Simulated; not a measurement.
# NbAs3Ru: a trial structure relaxed, part 3 of 3

The task: take a trial cell of NbAs3Ru to zero force and stress.

DFT PBE, scalar-relativistic, plane waves, PAW. The steps go on from the part before.

### 6 Variant: basis.precision f64, ecutrho_ratio 8, eigensolver.kind davidson, accuracy low

Contents of input.yaml:

```yaml
crystal:
  lattice:
    - [4.9356756322, 0.0, 0.0]
    - [0.0, 4.9356756322, 0.0]
    - [0.0, 0.0, 4.9356756322]
  atoms:
    - { symbol: Nb, position: [0.5, 0.5, 0.5], spin: 0.12 }
    - { symbol: As, position: [0.0, 0.5, 0.5] }
    - { symbol: As, position: [0.5, 0.0, 0.5] }
    - { symbol: As, position: [0.5, 0.5, 0.0] }
    - { symbol: Ru, position: [0.0, 0.0, 0.0], spin: 2.5 }
basis:
  ecutwfc: 420
  precision: f64
  ecutrho_ratio: 8
kpoints:
  mp_grid: { grid: [8, 8, 8] }
hamiltonian:
  xc: pbe
scf:
  occupations: { method: gaussian, width: 0.1 }
  eigensolver: { kind: davidson }
output:
  forces: true
  eigenvalues: true
  stress: true
magnetization:
  spin_polarized: true
accuracy: low
```

Run with:

```sh
dft run input.yaml --threads 1 --pin off --max-ram 2048MiB --backend cpu --events-out ev --progress --plain --runs-dir out
```

The program printed:

```text
Warning: RAYON_NUM_THREADS=1 ignored (pool sized by the plan → 1); use --threads N
Engine: dft, x86_64-unknown-linux-gnu
Pseudopotentials: kind: paw
Pseudopotential: Nb, paw, valence charge 13, recommended cutoff 420 eV (normal), Nb.paw
Pseudopotential: As, paw, valence charge 15, recommended cutoff 420 eV (normal), As.paw
Pseudopotential: Ru, paw, valence charge 16, recommended cutoff 420 eV (normal), Ru.paw
Functional definition: PBE
  parameter kappa = 0.804
  parameter beta = 0.06672455060314922
  exchange = pbe_x(kappa = kappa, mu = beta*pi^2/3)
  correlation = pbe_c(beta = beta)
Crystal: 5 atoms, lattice volume = 120.237 Å³
Basis set: ecut = 420 eV, 2373 PW (Γ), exchange–correlation on 96×96×96 points (8 copies of the dense FFT grid, shifted against one another)
Bands: 46, of which v1, the nominal top of the filled ones, is band 37 counted from 1 (36 counted from 0)
Symmetry: 48 space group operations
Space group: Pm-3m (ITA 221), of the structure as read, at distance tolerance 4.9e-5 Å
Magnetic group: BNS 221.92 (UNI 1594), of the structure as read, at distance tolerance 4.9e-5 Å
k-points: 35 of 512
Non-local potential: Nb, projectors of the file, l = 0: 3, l = 1: 2, l = 2: 2, l = 3: 1
Non-local potential: As, projectors of the file, l = 0: 2, l = 1: 2, l = 2: 3, l = 3: 1
Non-local potential: Ru, projectors of the file, l = 0: 3, l = 1: 2, l = 2: 2, l = 3: 1
PAW form: soft (Blöchl's): semilocal exchange-correlation on the pseudo side does not see the compensation charge
PAW one-centre angular grid: Nb, 590 points (default); XC on 64 Gauss nodes
PAW one-centre angular grid: As, 590 points (default); XC on 64 Gauss nodes
PAW one-centre angular grid: Ru, 590 points (default); XC on 64 Gauss nodes
Initial density: superposition of atomic densities (chi_scale 0.1, normalization cell, long waves kept (reshape's long-wave potential 0.00 eV rms))
Starting moments: Σ|m| = 2.62 μB on 2 of 5 sites
Initial wavefunctions: pseudopotential atomic-orbital guess
Functional: x = pbe(κ = 0.804, μ = 0.2195149727645171), c = pbe(β = 0.06672455060314922)
iter 1 solved again at ethr=1.60e-2 eV; its pass at ethr=1.00e-1 eV (dr2=1.18e1 eV) is discarded
SCF iter   1: F=—  HF=-24995.773140 eV  |F-HF|=—  |Δ(HF+E_count)|=         —  Δρ=4.31e-2 (↑2.08e-2 ↓4.31e-2)  dr2=1.15e1  dr2_m=2.62e-1  M=3.047 μB ∫|m|=3.643 μB  β_m=0.30  ethr=1.60e-2  ⟨swp⟩=3.0  Hψ=14593  notcnv=0
Mixer restart at iter 1: flushing history
preconditioner: auto → Kerker (q_TF=auto, 2.516 Å⁻¹)  [metal: Δε(μ)=0.012 eV  Ē_g=6.460 eV  σ=0.100 eV  W_gap=0.07  n_scr=26 (ndim 8)  ℏωp=17.9 eV  f_vac=0.000  D(μ)=7.06/eV (n_scr^D=80)]
spin=Collinear: Kerker preconditioning applied to the charge; magnetization (m = ρ↑ − ρ↓) channel mixes plain (no charge-response kernel on spin).
SCF iter   2: F=—  HF=-24995.226261 eV  |F-HF|=—  |Δ(HF+E_count)|=   5.47e-1  Δρ=2.57e-2 (↑1.63e-2 ↓2.57e-2)  dr2=5.21e0  dr2_m=8.82e-2  M=2.754 μB ∫|m|=3.481 μB  β_m=0.54  ethr=1.55e-2  ⟨swp⟩=2.2  Hψ=6452  notcnv=0  defer=4
iter 3 solved again at ethr=5.81e-4 eV; its pass at ethr=7.04e-3 eV (dr2=4.30e-1 eV) is discarded
SCF iter   3: F=—  HF=-24994.280643 eV  |F-HF|=—  |Δ(HF+E_count)|=   9.46e-1  Δρ=1.40e-2 (↑7.23e-3 ↓1.40e-2)  dr2=4.28e-1  dr2_m=4.92e-2  M=2.349 μB ∫|m|=3.262 μB  β_m=0.77  ethr=5.81e-4  ⟨swp⟩=3.0  Hψ=13748  notcnv=0  defer=13
SCF iter   4: F=—  HF=-24994.505116 eV  |F-HF|=—  |Δ(HF+E_count)|=   2.24e-1  Δρ=8.28e-3 (↑2.24e-3 ↓8.28e-3)  dr2=1.80e-1  dr2_m=2.25e-2  M=2.140 μB ∫|m|=3.025 μB  β_m=0.78  ethr=5.78e-4  ⟨swp⟩=3.7  Hψ=7588  notcnv=0  defer=17
SCF iter   5: F=—  HF=-24994.512998 eV  |F-HF|=—  |Δ(HF+E_count)|=         —  Δρ=2.54e-3 (↑1.55e-3 ↓2.54e-3)  dr2=1.15e-2  dr2_m=2.87e-3  M=2.139 μB ∫|m|=3.026 μB  β_m=0.78  ethr=2.43e-4  ⟨swp⟩=3.5  Hψ=6904  notcnv=0  defer=1
Mixer restart at iter 5: flushing history
SCF iter   6: F=—  HF=-24994.511388 eV  |F-HF|=—  |Δ(HF+E_count)|=   1.61e-3  Δρ=7.52e-4 (↑7.47e-4 ↓7.52e-4)  dr2=1.33e-3  dr2_m=1.61e-4  M=2.139 μB ∫|m|=3.034 μB  β_m=0.84  ethr=1.55e-5  ⟨swp⟩=3.3  Hψ=7547  notcnv=0
SCF iter   7: F=—  HF=-24994.512218 eV  |F-HF|=—  |Δ(HF+E_count)|=   8.30e-4  Δρ=4.90e-4 (↑2.11e-4 ↓4.90e-4)  dr2=7.81e-4  dr2_m=5.95e-5  M=2.146 μB ∫|m|=3.049 μB  β_m=0.83  ethr=1.80e-6  ⟨swp⟩=3.0  Hψ=7992  notcnv=0
SCF iter   8: F=—  HF=-24994.512547 eV  |F-HF|=—  |Δ(HF+E_count)|=   3.29e-4  Δρ=2.97e-4 (↑1.82e-4 ↓2.97e-4)  dr2=3.98e-4  dr2_m=3.74e-5  M=2.150 μB ∫|m|=3.055 μB  β_m=0.92  ethr=1.06e-6  ⟨swp⟩=3.1  Hψ=7329  notcnv=0
SCF iter   9: F=—  HF=-24994.512530 eV  |F-HF|=—  |Δ(HF+E_count)|=   1.69e-5  Δρ=1.24e-4 (↑7.12e-5 ↓1.24e-4)  dr2=1.11e-4  dr2_m=2.21e-6  M=2.152 μB ∫|m|=3.057 μB  β_m=0.96  ethr=5.38e-7  ⟨swp⟩=2.7  Hψ=5964  notcnv=0
SCF iter  10: F=—  HF=-24994.512519 eV  |F-HF|=—  |Δ(HF+E_count)|=   1.11e-5  Δρ=1.17e-4 (↑3.28e-5 ↓1.17e-4)  dr2=4.53e-5  dr2_m=2.87e-6  M=2.151 μB ∫|m|=3.056 μB  β_m=0.98  ethr=1.49e-7  ⟨swp⟩=3.5  Hψ=6655  notcnv=0
SCF iter  11: F=—  HF=-24994.512524 eV  |F-HF|=—  |Δ(HF+E_count)|=   4.74e-6  Δρ=5.31e-5 (↑1.20e-5 ↓5.31e-5)  dr2=6.91e-6  dr2_m=8.89e-7  M=2.151 μB ∫|m|=3.056 μB  β_m=0.99  ethr=6.13e-8  ⟨swp⟩=3.1  Hψ=6228  notcnv=0
SCF iter  12: F=—  HF=-24994.512524 eV  |F-HF|=—  |Δ(HF+E_count)|=   4.55e-7  Δρ=1.32e-5 (↑4.68e-6 ↓1.32e-5)  dr2=6.53e-7  dr2_m=4.01e-8  M=2.151 μB ∫|m|=3.055 μB  β_m=0.99  ethr=9.34e-9  ⟨swp⟩=3.2  Hψ=6326  notcnv=0
SCF iter  13: F=—  HF=-24994.512524 eV  |F-HF|=—  |Δ(HF+E_count)|=   8.31e-8  Δρ=2.93e-6 (↑2.74e-6 ↓2.93e-6)  dr2=8.06e-8  dr2_m=5.23e-10  M=2.151 μB ∫|m|=3.055 μB  β_m=1.00  ethr=8.83e-10  ⟨swp⟩=3.2  Hψ=6526  notcnv=0
SCF iter  14: F=—  HF=-24994.512524 eV  |F-HF|=—  |Δ(HF+E_count)|=   3.78e-8  Δρ=3.64e-6 (↑8.41e-7 ↓3.64e-6)  dr2=4.20e-8  dr2_m=3.36e-9  M=2.151 μB ∫|m|=3.056 μB  β_m=1.00  ethr=1.09e-10  ⟨swp⟩=4.0  Hψ=8787  notcnv=0
SCF iter  15: F=-24994.512524 eV  HF=-24994.512524 eV  |F-HF|=1.43e-8  |Δ(HF+E_count)|=  2.84e-10  Δρ=1.80e-6 (↑5.77e-7 ↓1.80e-6)  dr2=1.53e-8  dr2_m=5.79e-10  M=2.151 μB ∫|m|=3.056 μB  ethr=5.67e-11  ⟨swp⟩=3.0  Hψ=6275  notcnv=0
SCF 1 converged in 15 iterations: F = -24994.512524 eV  dr2 = 1.53e-8
  Residual-converged pass: ⟨swp⟩=2.0  Hψ=5115  notcnv=0  max |occ|·‖R‖ = 6.6e-6 eV (tolerance 6.7e-6 eV)  dr2=1.54e-8  dr2_m=5.78e-10  dr2_onsite=1.22e-9  max |Δocc| = 1.7e-9
SCF converged after 15 iterations
Magnetization: 2.1512 μB (38.0756 up, 35.9244 down)
Absolute magnetization: 3.0517 μB (∫|ρ↑−ρ↓|, with the PAW one-centre terms)
Spin contamination: 0.3050 ħ² per cell (⟨S²⟩ above its minimum at these occupations)
Per-site moments (μB) at R_I (Å): [(0.12389341051547015, 1.01798309914125), (-0.07655045719423399, 1.01798309914125), (-0.07655045719423402, 1.01798309914125), (-0.07655045719423409, 1.01798309914125), (2.3397207619492297, 1.4396455050721508)]
Free energy (F): -24994.512524 eV
Harris-Foulkes:  -24994.512524 eV  (|F-HF|=1.43e-8)
Internal energy: -24994.498136 eV  (E = F + TS)
E sigma→0 (E₀):  -24994.505330 eV
Entropy (-TS):   -0.014389 eV (-2.878 meV/atom)
Fermi energy:    10.086461 eV
--- Per-component energies (eV) ---
  E_band       = -1132.076978
  E_kinetic    = 1214.855163
  E_local      = -8419.759901  (includes V_loc(G=0)·N_el)
  E_nonlocal   = -1542.373753
  E_hartree    = 3965.567254
  E_xc         = -597.916327
  E_vxc        = -681.600118  (∫ρ·V_xc dr)
  E_paw        = -12040.981370  (= ΣΔE_a)
  E_vpaw       = 365.666648  (= ΣTr[D̂ρ^β])
  E_aug_tail   = 0.000037  (compensation charges beyond the density's cutoff)
  E_ewald      = -7573.889239
  E_smearing   = -0.014389  (= −TS)
  E_closure    = 0.000000  (closes the sum)
  Σ components = -24994.512524   (vs F -24994.512524, Δ=0.00e0)
--- Forces (eV/Å), atoms counted from 1 ---
  atom   1  Nb     0.00000000    -0.00000000    -0.00000000
  atom   2  As     0.00000000     0.00000000    -0.00000000
  atom   3  As     0.00000000     0.00000000    -0.00000000
  atom   4  As    -0.00000000    -0.00000000     0.00000000
  atom   5  Ru    -0.00000000     0.00000000     0.00000000
  max |Σ_I F_I| component: 4.81e-29 eV/Å
--- Stress (GPa, compression-positive) ---
       -0.010940      -0.000000       0.000000
       -0.000000      -0.010940       0.000000
        0.000000       0.000000      -0.010940
  P = ⅓ Tr σ = -0.0109 GPa (-0.109 kbar)
--- Band table (eV; the first three rows and the last of 70) ---
  k-point 0 ↑: bands = ["-62.7520", "-44.8737", "-32.8302", "-32.8302", "-32.8302", "-25.6997", "-25.6997", "-25.6982", "-25.6982", "-25.6982", "-25.6949", "-25.5834", "-25.5834", "-25.5834", "-25.5723", "-25.5723", "-25.5723", "-25.5684", "-25.5684", "-25.5633", "-21.0923", "-21.0923", "-21.0923", "-1.9904", "-0.1386", "-0.1386", "6.8942", "6.8942", "6.8942", "8.0406", "8.0406", "8.0406", "8.5389", "8.5389", "9.6951", "9.6951", "9.6951", "10.0155", "10.0155", "10.0155", "10.1604", "11.2140", "11.2140", "11.2140", "12.4105", "12.4105"]
  k-point 1 ↑: bands = ["-62.7520", "-44.8735", "-32.8303", "-32.8302", "-32.8302", "-25.6997", "-25.6996", "-25.6982", "-25.6982", "-25.6982", "-25.6951", "-25.5834", "-25.5830", "-25.5830", "-25.5728", "-25.5728", "-25.5723", "-25.5715", "-25.5684", "-25.5642", "-21.0920", "-21.0920", "-21.0880", "-1.9194", "-0.1414", "-0.1301", "6.6822", "6.8872", "6.8872", "7.9718", "7.9718", "8.0555", "8.3749", "8.5714", "9.3183", "9.3183", "9.6772", "9.8963", "10.1348", "10.4746", "10.4746", "10.8991", "11.3848", "11.3848", "12.4059", "13.1293"]
  k-point 2 ↑: bands = ["-62.7520", "-44.8733", "-32.8303", "-32.8302", "-32.8302", "-25.6997", "-25.6991", "-25.6982", "-25.6982", "-25.6982", "-25.6955", "-25.5834", "-25.5820", "-25.5820", "-25.5807", "-25.5742", "-25.5742", "-25.5723", "-25.5684", "-25.5648", "-21.0911", "-21.0911", "-21.0776", "-1.7321", "-0.1609", "-0.1093", "6.2988", "6.8854", "6.8854", "7.7515", "7.7515", "8.0572", "8.0931", "8.6108", "8.7844", "9.0734", "9.0734", "9.6326", "10.3452", "10.8847", "10.8847", "11.6309", "11.8998", "11.8998", "12.3947", "13.7204"]
  k-point 34 ↓: bands = ["-61.1990", "-44.7688", "-31.1692", "-31.1692", "-31.1692", "-25.7239", "-25.7221", "-25.7221", "-25.7221", "-25.7213", "-25.7213", "-25.6105", "-25.6105", "-25.6105", "-25.5895", "-25.5895", "-25.5895", "-25.5875", "-25.5875", "-25.5875", "-20.9418", "-20.9418", "-20.9418", "-0.1350", "-0.1350", "-0.1350", "4.8525", "5.6057", "5.6057", "5.6057", "6.4112", "6.4112", "9.7852", "9.7852", "10.2860", "10.2860", "10.2860", "10.3221", "11.8280", "11.8280", "11.8280", "12.3967", "12.3967", "12.3967", "17.2592", "17.2592"]
```

It took 22 s on 1 thread of Intel Xeon 6975P-C (Granite Rapids), shared host; peak memory 0.7 GiB.

```
    run     ending  energy change  pressure (GPa)  gap (eV)  abs. moment (μB)  force (eV/Å)  cycles  time
 step 5  converged              0             0.0      0.00              3.05          0.00       -  63 s
variant  converged   0.0 meV/atom             0.0      0.00              3.05          0.00      15  22 s
```

Changing the arithmetic precision, numerical grids, solver and accuracy level hardly moves the energy: 0.0 meV/atom.

### 7 Results

What follows sums up all 3 parts. Changes of volume or cell count from the first structure of part 1.

| quantity | value |
| --- | --- |
| symmetry at the end (tolerance 0.05 Å) | space group Pm-3m (No. 221) |
| conventional cell | a = 4.936 Å, b = 4.936 Å, c = 4.936 Å, α = 90.00°, β = 90.00°, γ = 90.00° |
| volume | 24.05 Å³/atom |
| energy over the elements | +0.98 eV/atom |
| gap on the mesh | none (metal) |
| total moment | 2.15 μB/cell |

In words: The space group Pm-3m (No. 221) is kept, and the volume per atom grows by 39.4 % from the first guess. The formation energy is positive, so the separate elements lie lower. No finished test with a distortion of lower symmetry is shown, so the end may be a saddle point. Other magnetic orders were not searched.
